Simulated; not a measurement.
# Zr3O: which structure is lowest

2 trial structures of Zr3O are relaxed, then compared.

Computed with an electronic-structure code (DFT PBE, scalar-relativistic, plane waves, PAW, unless a step's input says otherwise).

## Step 1: The starting structure

It takes space group Pm-3m (No. 221, cubic). Conventional cell: a = 4.144 Å, b = 4.144 Å, c = 4.144 Å, α = 90.00°, β = 90.00°, γ = 90.00°. Zr (site symmetry 4/mmm) is surrounded by 8 Zr at 2.93 Å and 4 O at 2.93 Å. O (site symmetry m-3m) has 12 Zr at 2.93 Å as nearest neighbours.

Structure file:

```
Zr O
1.0
     4.14408    0.00000    0.00000
     0.00000    4.14408    0.00000
     0.00000    0.00000    4.14408
Zr O
3 1
Direct
  0.00000 0.50000 0.50000
  0.50000 0.00000 0.50000
  0.50000 0.50000 0.00000
  0.00000 0.00000 0.00000
```

This is candidate A: Cu3Au (L1_2) type (Pm-3m, No. 221).

## Step 2: Quick check of gap, pressure and forces (candidate A)

Contents of input.yaml:

```yaml
crystal:
  lattice:
    - [4.1440791751, 0.0, 0.0]
    - [0.0, 4.1440791751, 0.0]
    - [0.0, 0.0, 4.1440791751]
  atoms:
    - { symbol: Zr, position: [0.0, 0.5, 0.5] }
    - { symbol: Zr, position: [0.5, 0.0, 0.5] }
    - { symbol: Zr, position: [0.5, 0.5, 0.0] }
    - { symbol: O, position: [0.0, 0.0, 0.0] }
basis:
  ecutwfc: 420
kpoints:
  mp_grid: { grid: [4, 4, 4] }
hamiltonian:
  xc: pbe
scf:
  occupations: { method: gaussian, width: 0.1 }
  lower_state_search: "off"
output:
  forces: true
  stress: true
  eigenvalues: true
```

Command:

```
$ dft run input.yaml --threads 1 --pin off --max-ram 2560MiB --backend cpu --events-out ev --progress --plain --runs-dir out
```

Log, shortened:

```text
[...]
SCF converged after 6 iterations
Free energy (F): -13115.997625 eV
[...]
E sigma→0 (E₀):  -13115.990139 eV
Entropy (-TS):   -0.014972 eV (-3.743 meV/atom)
Fermi energy:    14.669011 eV
[...]
--- Forces (eV/Å), atoms counted from 1 ---
  atom   1  Zr     0.00000000    -0.00000000     0.00000000
  atom   2  Zr     0.00000000    -0.00000000    -0.00000000
  atom   3  Zr     0.00000000     0.00000000    -0.00000000
  atom   4  O     -0.00000000     0.00000000     0.00000000
[...]
--- Stress (GPa, compression-positive) ---
        4.058099       0.000000       0.000000
       -0.000000       4.058099       0.000000
        0.000000       0.000000       4.058099
  P = ⅓ Tr σ = 4.0581 GPa (40.581 kbar)
--- Band table (eV; the first three rows and the last of 10) ---
  k-point 0: bands = ["-34.0196", "-33.6248", "-33.6248", "-12.6208", "-12.6208", "-12.6208", "-11.7963", "-11.7963", "-11.7963", "-11.2230", "-11.2230", "-11.2230", "-3.3828", "9.9115", "11.0635", "11.0635", "11.0635", "12.3160", "12.5381", "12.5381", "12.6129", "12.6129", "12.6129", [...]
[...]
```

Wall time 1.2 s (1 thread of Arm Neoverse V2, shared host); peak memory 0.3 GiB.

The probe gives pressure 4.1 GPa, largest force 0.00 eV/Å, gap on this mesh none (metal). With stress or forces this large, a rough relaxation on a coarse mesh goes ahead of the careful one.

## Step 3: Coarse relaxation (candidate A)

input.yaml, as its differences from that of step 2:

```diff
@@ -23 +23,6 @@
   eigenvalues: true
+relax:
+  adjacent_minimum: "off"
+  f_tol: 0.04
+  max_steps: 70
+  cell: { stress_tol: 0.4 }
```

Command:

```
$ dft run input.yaml --threads 1 --pin off --max-ram 2560MiB --backend cpu --events-out ev --progress --plain --runs-dir out
```

Log:

```text
Warning: RAYON_NUM_THREADS=1 ignored (pool sized by the plan → 1); use --threads N
Engine: dft, aarch64-unknown-linux-gnu
Pseudopotentials: kind: paw
Pseudopotential: Zr, paw, valence charge 12, recommended cutoff 420 eV (normal), Zr.paw
Pseudopotential: O, paw, valence charge 6, recommended cutoff 420 eV (normal), O.paw
Functional definition: PBE
  parameter kappa = 0.804
  parameter beta = 0.06672455060314922
  exchange = pbe_x(kappa = kappa, mu = beta*pi^2/3)
  correlation = pbe_c(beta = beta)
Crystal: 4 atoms, lattice volume = 71.168 Å³
Basis set: ecut = 420 eV, 1357 PW (Γ), exchange–correlation on 60×60×60 points (8 copies of the dense FFT grid, shifted against one another)
Bands: 26, of which v1, the nominal top of the filled ones, is band 21 counted from 1 (20 counted from 0)
Symmetry: 48 space group operations
Space group: Pm-3m (ITA 221), of the structure as read, at distance tolerance 4.1e-5 Å
k-points: 10 of 64
Non-local potential: Zr, projectors of the file, l = 0: 3, l = 1: 2, l = 2: 2, l = 3: 2
Non-local potential: O, projectors of the file, l = 0: 2, l = 1: 2, l = 2: 1
PAW form: soft (Blöchl's): semilocal exchange-correlation on the pseudo side does not see the compensation charge
PAW one-centre angular grid: Zr, 590 points (default); XC on 64 Gauss nodes
PAW one-centre angular grid: O, 110 points (default); XC on 64 Gauss nodes
Initial density: superposition of atomic densities (neutral atoms: chi_scale 0, normalization atom), corrected by the library's trained network
Initial wavefunctions: pseudopotential atomic-orbital guess
Functional: x = pbe(κ = 0.804, μ = 0.2195149727645171), c = pbe(β = 0.06672455060314922)
SCF iter   1: F=—  HF=-13115.998814 eV  |F-HF|=—  |Δ(HF+E_count)|=         —  Δρ=7.49e-3  dr2=4.66e-2  ethr=1.77e-3  ⟨swp⟩=4.1  Hψ=1047  notcnv=0
preconditioner: auto → Resta (q_TF=auto, 2.499 Å⁻¹)  ε∞=12.0  [insulator: Δε(μ)=0.118 eV  Ē_g=5.635 eV  σ=0.100 eV  W_gap=0.52  n_scr=18 (ndim 8)  ℏωp=18.7 eV  f_vac=0.000  D(μ)=3.08/eV (n_scr^D=26)  ε∞_Penn≈12.0]
SCF iter   2: F=—  HF=-13115.998377 eV  |F-HF|=—  |Δ(HF+E_count)|=   4.37e-4  Δρ=4.51e-3  dr2=1.72e-2  ethr=1.11e-4  ⟨swp⟩=1.0  Hψ=340  notcnv=0
SCF iter   3: F=—  HF=-13115.997631 eV  |F-HF|=—  |Δ(HF+E_count)|=   7.46e-4  Δρ=6.73e-4  dr2=3.36e-4  ethr=4.11e-5  ⟨swp⟩=2.0  Hψ=300  notcnv=0
SCF iter   4: F=—  HF=-13115.997661 eV  |F-HF|=—  |Δ(HF+E_count)|=   2.98e-5  Δρ=1.87e-4  dr2=1.29e-5  ethr=7.99e-7  ⟨swp⟩=2.3  Hψ=339  notcnv=0
SCF iter   5: F=—  HF=-13115.997625 eV  |F-HF|=—  |Δ(HF+E_count)|=   3.63e-5  Δρ=2.03e-5  dr2=1.82e-7  ethr=3.06e-8  ⟨swp⟩=2.2  Hψ=377  notcnv=0
SCF iter   6: F=-13115.997625 eV  HF=-13115.997625 eV  |F-HF|=3.13e-10  |Δ(HF+E_count)|=   1.17e-7  Δρ=2.91e-6  dr2=5.37e-9  ethr=2.38e-10  ⟨swp⟩=5.9  Hψ=1003  notcnv=0
SCF 1 converged in 6 iterations: F = -13115.997625 eV  dr2 = 5.37e-9
relax step   1: F+E_penalty+E_count = -13115.99762495 eV  Δ(F+E_penalty+E_count) = +0.000e0 eV  max|allowed force component| = 2.538e-29 eV/Å  Δτ_max = 0.0000 Å  P = +4.058 GPa  Ω = 71.168 Å³  (6 SCF iters, dr2 threshold 1.00e-7 eV, accepted)
Crystal: 4 atoms, lattice volume = 79.941 Å³
Basis set: ecut = 420 eV, 1551 PW (Γ), exchange–correlation on 60×60×60 points (8 copies of the dense FFT grid, shifted against one another)
Initial density: handed on by an earlier stage of this run
Initial wavefunctions: those handed on with the density
SCF iter   1: F=—  HF=-13116.147469 eV  |F-HF|=—  |Δ(HF+E_count)|=         —  Δρ=3.27e-2  dr2=1.56e0  ethr=3.10e-3  ⟨swp⟩=5.2  Hψ=960  notcnv=0
preconditioner: auto → Kerker (q_TF=auto, 2.451 Å⁻¹)  [metal: Δε(μ)=0.108 eV  Ē_g=3.631 eV  σ=0.100 eV  W_gap=0.49  n_scr=18 (ndim 8)  ℏωp=16.6 eV  f_vac=0.000  D(μ)=4.74/eV (n_scr^D=56)]
SCF iter   2: F=—  HF=-13115.978547 eV  |F-HF|=—  |Δ(HF+E_count)|=   1.69e-1  Δρ=1.27e-2  dr2=3.64e-1  ethr=3.10e-3  ⟨swp⟩=1.7  Hψ=354  notcnv=0  defer=4
preconditioner: auto → Resta (q_TF=auto, 2.451 Å⁻¹)  ε∞=23.0  [insulator: Δε(μ)=0.146 eV  Ē_g=3.539 eV  σ=0.100 eV  W_gap=0.61  n_scr=18 (ndim 8)  ℏωp=16.6 eV  f_vac=0.000  D(μ)=3.72/eV (n_scr^D=26)  ε∞_Penn≈23.0]
SCF iter   3: F=—  HF=-13115.913927 eV  |F-HF|=—  |Δ(HF+E_count)|=   6.46e-2  Δρ=3.17e-3  dr2=2.24e-2  ethr=8.66e-4  ⟨swp⟩=1.9  Hψ=316  notcnv=0  defer=4
SCF iter   4: F=—  HF=-13115.907403 eV  |F-HF|=—  |Δ(HF+E_count)|=   6.52e-3  Δρ=7.21e-4  dr2=3.55e-4  ethr=5.34e-5  ⟨swp⟩=2.0  Hψ=406  notcnv=0  defer=7
SCF iter   5: F=—  HF=-13115.907416 eV  |F-HF|=—  |Δ(HF+E_count)|=   1.32e-5  Δρ=1.54e-4  dr2=2.24e-5  ethr=8.45e-7  ⟨swp⟩=2.0  Hψ=338  notcnv=0  defer=7
SCF iter   6: F=-13115.907418 eV  HF=-13115.907418 eV  |F-HF|=4.31e-8  |Δ(HF+E_count)|=   1.56e-6  Δρ=1.92e-5  dr2=3.01e-7  ethr=9.52e-10  ⟨swp⟩=5.7  Hψ=1232  notcnv=0
SCF 2 converged in 6 iterations: F = -13115.907418 eV  dr2 = 3.01e-7
relax step   2: F+E_penalty+E_count = -13115.90741793 eV  Δ(F+E_penalty+E_count) = +9.021e-2 eV  max|allowed force component| = 6.870e-30 eV/Å  Δτ_max = 0.0000 Å  P = -6.053 GPa  Ω = 79.941 Å³  energy of the carried Pulay correction = -1.019e-2 eV  (6 SCF iters, dr2 threshold 4.00e-7 eV, rejected (line search))
Crystal: 4 atoms, lattice volume = 74.447 Å³
Basis set: ecut = 420 eV, 1419 PW (Γ), exchange–correlation on 60×60×60 points (8 copies of the dense FFT grid, shifted against one another)
iter 1 solved again at ethr=1.24e-3 eV; its pass at ethr=3.10e-3 eV (dr2=5.21e-1 eV) is discarded
SCF iter   1: F=—  HF=-13116.107262 eV  |F-HF|=—  |Δ(HF+E_count)|=         —  Δρ=2.00e-2  dr2=5.22e-1  ethr=1.24e-3  ⟨swp⟩=1.0  Hψ=1375  notcnv=0
preconditioner: auto → Resta (q_TF=auto, 2.480 Å⁻¹)  ε∞=13.0  [insulator: Δε(μ)=0.154 eV  Ē_g=5.270 eV  σ=0.100 eV  W_gap=0.62  n_scr=18 (ndim 8)  ℏωp=18.3 eV  f_vac=0.000  D(μ)=3.28/eV (n_scr^D=26)  ε∞_Penn≈13.0]
SCF iter   2: F=—  HF=-13116.051507 eV  |F-HF|=—  |Δ(HF+E_count)|=   5.58e-2  Δρ=7.89e-3  dr2=1.17e-1  ethr=1.24e-3  ⟨swp⟩=1.8  Hψ=311  notcnv=0
SCF iter   3: F=—  HF=-13116.031240 eV  |F-HF|=—  |Δ(HF+E_count)|=   2.03e-2  Δρ=1.65e-3  dr2=5.67e-3  ethr=2.79e-4  ⟨swp⟩=1.2  Hψ=332  notcnv=0
SCF iter   4: F=—  HF=-13116.029658 eV  |F-HF|=—  |Δ(HF+E_count)|=   1.58e-3  Δρ=3.56e-4  dr2=5.23e-5  ethr=1.35e-5  ⟨swp⟩=2.0  Hψ=345  notcnv=0
SCF iter   5: F=—  HF=-13116.029610 eV  |F-HF|=—  |Δ(HF+E_count)|=   4.83e-5  Δρ=5.98e-5  dr2=1.87e-6  ethr=1.25e-7  ⟨swp⟩=2.6  Hψ=401  notcnv=0
SCF iter   6: F=—  HF=-13116.029615 eV  |F-HF|=—  |Δ(HF+E_count)|=   5.05e-6  Δρ=6.34e-6  dr2=3.23e-8  ethr=4.45e-9  ⟨swp⟩=2.0  Hψ=330  notcnv=0
SCF iter   7: F=-13116.029615 eV  HF=-13116.029615 eV  |F-HF|=2.02e-10  |Δ(HF+E_count)|=   1.01e-8  Δρ=1.24e-6  dr2=1.04e-9  ethr=6.10e-12  ⟨swp⟩=6.3  Hψ=1116  notcnv=0
SCF 3 converged in 7 iterations: F = -13116.029615 eV  dr2 = 1.04e-9
relax step   3: F+E_penalty+E_count = -13116.02961497 eV  Δ(F+E_penalty+E_count) = -3.199e-2 eV  max|allowed force component| = 2.590e-29 eV/Å  Δτ_max = 0.0000 Å  P = -0.390 GPa  Ω = 74.447 Å³  energy of the carried Pulay correction = -3.951e-3 eV  (7 SCF iters, accepted)
Initial wavefunctions: pseudopotential atomic-orbital guess (no wavefunctions were taken with the density)
iter 1 solved again at ethr=2.43e-8 eV; its pass at ethr=3.10e-3 eV (dr2=1.02e-5 eV) is discarded
SCF iter   1: F=—  HF=-13116.034709 eV  |F-HF|=—  |Δ(HF+E_count)|=         —  Δρ=2.62e-4  dr2=9.34e-6  ethr=2.43e-8  ⟨swp⟩=3.1  Hψ=1806  notcnv=0
preconditioner: auto → Resta (q_TF=auto, 2.480 Å⁻¹)  ε∞=12.4  [insulator: Δε(μ)=0.140 eV  Ē_g=5.407 eV  σ=0.100 eV  W_gap=0.59  n_scr=18 (ndim 8)  ℏωp=18.3 eV  f_vac=0.000  D(μ)=2.96/eV (n_scr^D=26)  ε∞_Penn≈12.4]
SCF iter   2: F=—  HF=-13116.034656 eV  |F-HF|=—  |Δ(HF+E_count)|=   5.24e-5  Δρ=1.23e-4  dr2=1.25e-6  ethr=2.22e-8  ⟨swp⟩=2.0  Hψ=318  notcnv=0
SCF iter   3: F=—  HF=-13116.034668 eV  |F-HF|=—  |Δ(HF+E_count)|=   1.14e-5  Δρ=2.17e-5  dr2=6.43e-8  ethr=2.98e-9  ⟨swp⟩=2.0  Hψ=337  notcnv=0
iter 4 did not close the SCF: its close was put off for the readings that it lacked (scf_convergence_deferred on its scf_iter line)
SCF iter   4: F=-13116.034668 eV  HF=-13116.034668 eV  |F-HF|=2.82e-10  |Δ(HF+E_count)|=   2.61e-7  Δρ=8.99e-7  dr2=3.32e-10  ethr=1.53e-10  ⟨swp⟩=2.0  Hψ=337  notcnv=0
iter 5 did not close the SCF: its close was put off for the readings that it lacked (scf_convergence_deferred on its scf_iter line)
SCF iter   5: F=-13116.034668 eV  HF=-13116.034668 eV  |F-HF|=7.28e-12  |Δ(HF+E_count)|=  3.57e-10  Δρ=1.94e-7  dr2=3.09e-11  ethr=1.00e-12  ⟨swp⟩=2.0  Hψ=341  notcnv=0
SCF iter   6: F=-13116.034668 eV  HF=-13116.034668 eV  |F-HF|=5.46e-12  |Δ(HF+E_count)|=  7.28e-12  Δρ=3.22e-8  dr2=7.44e-13  ethr=1.00e-12  ⟨swp⟩=2.1  Hψ=734  notcnv=0
SCF 4 converged in 6 iterations: F = -13116.034668 eV  dr2 = 7.44e-13
relax step   4: F+E_penalty+E_count = -13116.03466790 eV  Δ(F+E_penalty+E_count) = -5.053e-3 eV  max|allowed force component| = 3.971e-29 eV/Å  Δτ_max = 0.0000 Å  P = -0.285 GPa  Ω = 74.447 Å³  stress off target by 2.85e-1 GPa  SCF on the basis re-selected at this cell (its energy is not comparable with the rows above)  (6 SCF iters)
basis re-selected at this cell: Δ(F+E_penalty+E_count) = -5.053e-3 eV, ΔP = +0.105 GPa vs the last step (what re-selecting the basis moved, of the pressure what is left beyond the Pulay correction that the steps carried, after the strain that the cell walked since its last selection, with what the two solves' SCF thresholds leave and, on support functions, any second-order correction that the steps lacked; it is no measure of the basis error at this ecutwfc). This SCF's stress stands 2.85e-1 GPa from its target on what of the cell is left free (relax.cell.stress_tol is 4.00e-1 GPa) and its largest allowed force component is 3.97e-29 eV/Å (relax.f_tol is 4.00e-2 eV/Å): within both
SCF converged after 6 iterations
Free energy (F): -13116.034668 eV
Harris-Foulkes:  -13116.034668 eV  (|F-HF|=5.46e-12)
Internal energy: -13116.019895 eV  (E = F + TS)
E sigma→0 (E₀):  -13116.027281 eV
Entropy (-TS):   -0.014773 eV (-3.693 meV/atom)
Fermi energy:    13.888132 eV
--- Per-component energies (eV) ---
  E_band       = -259.680804
  E_kinetic    = 1173.513777
  E_local      = -2096.958976  (includes V_loc(G=0)·N_el)
  E_nonlocal   = 293.729122
  E_hartree    = 656.786392
  E_xc         = -558.441659
  E_vxc        = -666.680601  (∫ρ·V_xc dr)
  E_paw        = -9019.961342  (= ΣΔE_a)
  E_vpaw       = -276.859197  (= ΣTr[D̂ρ^β])
  E_aug_tail   = 0.002282  (compensation charges beyond the density's cutoff)
  E_ewald      = -3564.689490
  E_smearing   = -0.014773  (= −TS)
  E_closure    = -0.000000  (closes the sum)
  Σ components = -13116.034668   (vs F -13116.034668, Δ=0.00e0)
--- Forces (eV/Å), atoms counted from 1 ---
  atom   1  Zr    -0.00000000    -0.00000000    -0.00000000
  atom   2  Zr    -0.00000000     0.00000000    -0.00000000
  atom   3  Zr    -0.00000000    -0.00000000     0.00000000
  atom   4  O      0.00000000    -0.00000000    -0.00000000
  max |Σ_I F_I| component: 7.68e-29 eV/Å
--- Stress (GPa, compression-positive) ---
       -0.284886      -0.000000      -0.000000
       -0.000000      -0.284886      -0.000000
       -0.000000      -0.000000      -0.284886
  P = ⅓ Tr σ = -0.2849 GPa (-2.849 kbar)
--- Band table (eV; the first three rows and the last of 10) ---
  k-point 0: bands = ["-34.8353", "-34.5029", "-34.5029", "-13.3645", "-13.3645", "-13.3645", "-12.6564", "-12.6564", "-12.6564", "-12.1283", "-12.1283", "-12.1283", "-3.9494", "9.2408", "10.4659", "10.4659", "10.4659", "11.5965", "11.8987", "11.8987", "11.9917", "11.9917", "11.9917", "16.8049", "16.8049", "16.8049"]
  k-point 1: bands = ["-34.7935", "-34.5457", "-34.5023", "-13.2695", "-13.2695", "-13.2209", "-12.6979", "-12.6979", "-12.6739", "-12.3312", "-12.1965", "-12.1965", "-3.8972", "9.1979", "10.1726", "10.1726", "10.2179", "12.2102", "12.3998", "12.6327", "12.8421", "12.8421", "13.0484", "16.2066", "16.9030", "16.9030"]
  k-point 2: bands = ["-34.7255", "-34.6147", "-34.5016", "-13.1340", "-13.1340", "-12.9372", "-12.7823", "-12.7823", "-12.6913", "-12.6732", "-12.2624", "-12.2624", "-3.8453", "8.7260", "9.9670", "9.9670", "11.1666", "12.4847", "13.5671", "13.7366", "13.8075", "14.7771", "14.7771", "14.8232", "14.8232", "15.6013"]
  k-point 9: bands = ["-34.6112", "-34.6112", "-34.6112", "-13.7183", "-13.3280", "-13.3280", "-13.3280", "-12.2503", "-12.2503", "-12.2503", "-12.0938", "-12.0938", "-3.8962", "10.1059", "10.1059", "10.1059", "11.4961", "11.4961", "11.4961", "12.7896", "14.5606", "14.5606", "14.5606", "16.2773", "16.5203", "16.5203"]
--- Relaxed structure (3 steps of the walk, 2 accepted, 1 SCFs on fresh bases) ---
  F+E_penalty+E_count = -13116.03466790 eV   max|allowed force component| = 3.971e-29 eV/Å   (the final SCF, on the basis selected at the relaxed cell)
  cell:  # Å, volume = 74.4466 Å³
    - [4.20676565071172, -5.7777898331617076e-34, 5.135813185032629e-34]
    - [-5.7777898331617076e-34, 4.20676565071172, 0.0]
    - [5.135813185032629e-34, 0.0, 4.20676565071172]
  atoms:
    - { symbol: Zr, position: [6.338728786454651e-47, 0.49999999999999994, 0.49999999999999994] }
    - { symbol: Zr, position: [0.49999999999999994, 1.4197726140009743e-47, 0.49999999999999994] }
    - { symbol: Zr, position: [0.49999999999999994, 0.49999999999999994, -2.651382592411458e-48] }
    - { symbol: O, position: [-1.5498299357018829e-46, -1.0996307569362082e-46, 8.805851907397053e-49] }
```

Run time: 5 s. Hardware: 1 thread of Arm Neoverse V2, shared host; peak memory 0.32 GiB.

Step by step:

```
step  energy from step 1 (eV/cell)  largest force component (eV/Å)  pressure (GPa)  volume (Å³)
   1                        0.0000                          0.0000            4.06        71.17
   2                        0.0902                          0.0000           -6.05        79.94
   3                       -0.0320                          0.0000           -0.39        74.45
   4                       -0.0370                          0.0000           -0.28        74.45
```

Step 1 is the start. Step 4 repeats the geometry before it on a plane-wave basis chosen anew for that cell, so its energy need not be comparable with the rows above. Step 2 was tried and not accepted.

|  | before | after | change |
| --- | --- | --- | --- |
| a (Å) | 4.144 | 4.207 | +1.5 % |
| b (Å) | 4.144 | 4.207 | +1.5 % |
| c (Å) | 4.144 | 4.207 | +1.5 % |
| volume (Å³/atom) | 17.79 | 18.61 | +4.6 % |
| shortest distance (Å) | 2.930 | 2.975 | +1.5 % |
| space group (0.01 Å) | Pm-3m | Pm-3m | same |

Forces and stress were held to the start's 48 operations: a distortion of lower symmetry was not tested.

## Step 4: Relaxing cell and atoms (candidate A)

Contents of input.yaml:

```yaml
crystal:
  lattice:
    - [4.2067656507, 0.0, 0.0]
    - [0.0, 4.2067656507, 0.0]
    - [0.0, 0.0, 4.2067656507]
  atoms:
    - { symbol: Zr, position: [0.0, 0.5, 0.5] }
    - { symbol: Zr, position: [0.5, 0.0, 0.5] }
    - { symbol: Zr, position: [0.5, 0.5, 0.0] }
    - { symbol: O, position: [0.0, 0.0, 0.0] }
basis:
  ecutwfc: 420
kpoints:
  mp_grid: { grid: [12, 12, 12] }
hamiltonian:
  xc: pbe
scf:
  occupations: { method: gaussian, width: 0.1 }
output:
  forces: true
  stress: true
  eigenvalues: true
relax:
  adjacent_minimum: "off"
  f_tol: 0.01
  max_steps: 80
  cell: { stress_tol: 0.05 }
```

Command:

```
$ dft run input.yaml --threads 1 --pin off --max-ram 2560MiB --backend cpu --events-out ev --progress --plain --runs-dir out
```

Log, shortened:

```text
Warning: RAYON_NUM_THREADS=1 ignored (pool sized by the plan → 1); use --threads N
[...]
Pseudopotentials: kind: paw
Pseudopotential: Zr, paw, valence charge 12, recommended cutoff 420 eV (normal), Zr.paw
Pseudopotential: O, paw, valence charge 6, recommended cutoff 420 eV (normal), O.paw
Functional definition: PBE
[...]
Crystal: 4 atoms, lattice volume = 74.447 Å³
[...]
  cell:  # Å, volume = 74.7681 Å³
    - [4.212811674655217, -6.419766481290786e-35, 3.209883240645393e-35]
    - [0.0, 4.212811674655217, 0.0]
    - [3.209883240645393e-35, 0.0, 4.212811674655217]
  atoms:
    - { symbol: Zr, position: [7.63368328849432e-47, 0.5, 0.5] }
    - { symbol: Zr, position: [0.5, 2.3420100772182864e-47, 0.5] }
    - { symbol: Zr, position: [0.5, 0.5, 4.3372289333021105e-48] }
    - { symbol: O, position: [-2.74118398079868e-46, -3.556599468757781e-47, 1.1277022705817353e-47] }
```

It took 32 s on 1 thread of Arm Neoverse V2, shared host; peak memory 0.42 GiB.

The steps of the relaxation:

| step | E - E(step 1) (eV/cell) | largest force component (eV/Å) | pressure (GPa) | volume (Å³) |
| --- | --- | --- | --- | --- |
| 1 | 0.0000 | 0.0000 | 0.37 | 74.45 |
| 2 | 0.0015 | 0.0000 | -0.56 | 75.26 |
| 3 | 0.0000 | 0.0000 | 0.00 | 74.77 |
| 4 | -0.0004 | 0.0000 | 0.01 | 74.77 |

Step 1 is the start. Step 4 repeats the geometry before it on a plane-wave basis chosen anew for that cell, so its energy need not be comparable with the rows above. Step 2 was tried and not accepted.

|  | before | after | change |
| --- | --- | --- | --- |
| a (Å) | 4.207 | 4.213 | +0.1 % |
| b (Å) | 4.207 | 4.213 | +0.1 % |
| c (Å) | 4.207 | 4.213 | +0.1 % |
| volume (Å³/atom) | 18.61 | 18.69 | +0.4 % |
| shortest distance (Å) | 2.975 | 2.979 | +0.1 % |
| space group (0.01 Å) | Pm-3m | Pm-3m | same |

The run keeps the 48 symmetry operations of the start, so it could not have lowered the symmetry.

## Step 5: Changed: occupations.method cold, n_extra_bands 2

input.yaml, as its differences from that of step 4:

```diff
@@ -17,7 +17,8 @@
 scf:
-  occupations: { method: gaussian, width: 0.1 }
+  occupations: { method: cold, width: 0.1 }
+  n_extra_bands: 2
 output:
   forces: true
+  eigenvalues: true
   stress: true
-  eigenvalues: true
 relax:
```

Command:

```
$ dft run input.yaml --threads 1 --pin off --max-ram 2560MiB --backend cpu --events-out ev --progress --plain --runs-dir out
```

Log, shortened:

```text
Warning: RAYON_NUM_THREADS=1 ignored (pool sized by the plan → 1); use --threads N
scf.n_extra_bands = 2 over 21 filled bands (N_el = 42.0): the run solves 23 bands
[...]
Pseudopotentials: kind: paw
Pseudopotential: Zr, paw, valence charge 12, recommended cutoff 420 eV (normal), Zr.paw
Pseudopotential: O, paw, valence charge 6, recommended cutoff 420 eV (normal), O.paw
Functional definition: PBE
[...]
Crystal: 4 atoms, lattice volume = 74.447 Å³
[...]
  cell:  # Å, volume = 74.7775 Å³
    - [4.2129884178787735, 1.2839532962581572e-34, 3.209883240645393e-35]
    - [6.419766481290786e-35, 4.2129884178787735, 0.0]
    - [0.0, 0.0, 4.2129884178787735]
  atoms:
    - { symbol: Zr, position: [1.062691248732657e-47, 0.5, 0.5] }
    - { symbol: Zr, position: [0.5, -2.7101834160334864e-48, 0.5] }
    - { symbol: Zr, position: [0.5, 0.5, 0.0] }
    - { symbol: O, position: [-1.0040887524602756e-46, 4.6626151572129434e-48, 6.939706280502985e-48] }
```

It took 31 s on 1 thread of Arm Neoverse V2, shared host; peak memory 0.41 GiB.

| run | ending | energy change | pressure (GPa) | gap (eV) | force (eV/Å) | cycles | time |
| --- | --- | --- | --- | --- | --- | --- | --- |
| step 4 | converged | 0 | 0.0 | 0.00 | 0.00 | - | 32 s |
| variant | converged | -0.1 meV/atom (σ→0) | 0.0 | 0.00 | 0.00 | 26 | 31 s |

Changing the smearing and band count hardly moves the energy: -0.1 meV/atom.

(Part 1 of 3 ends here.)
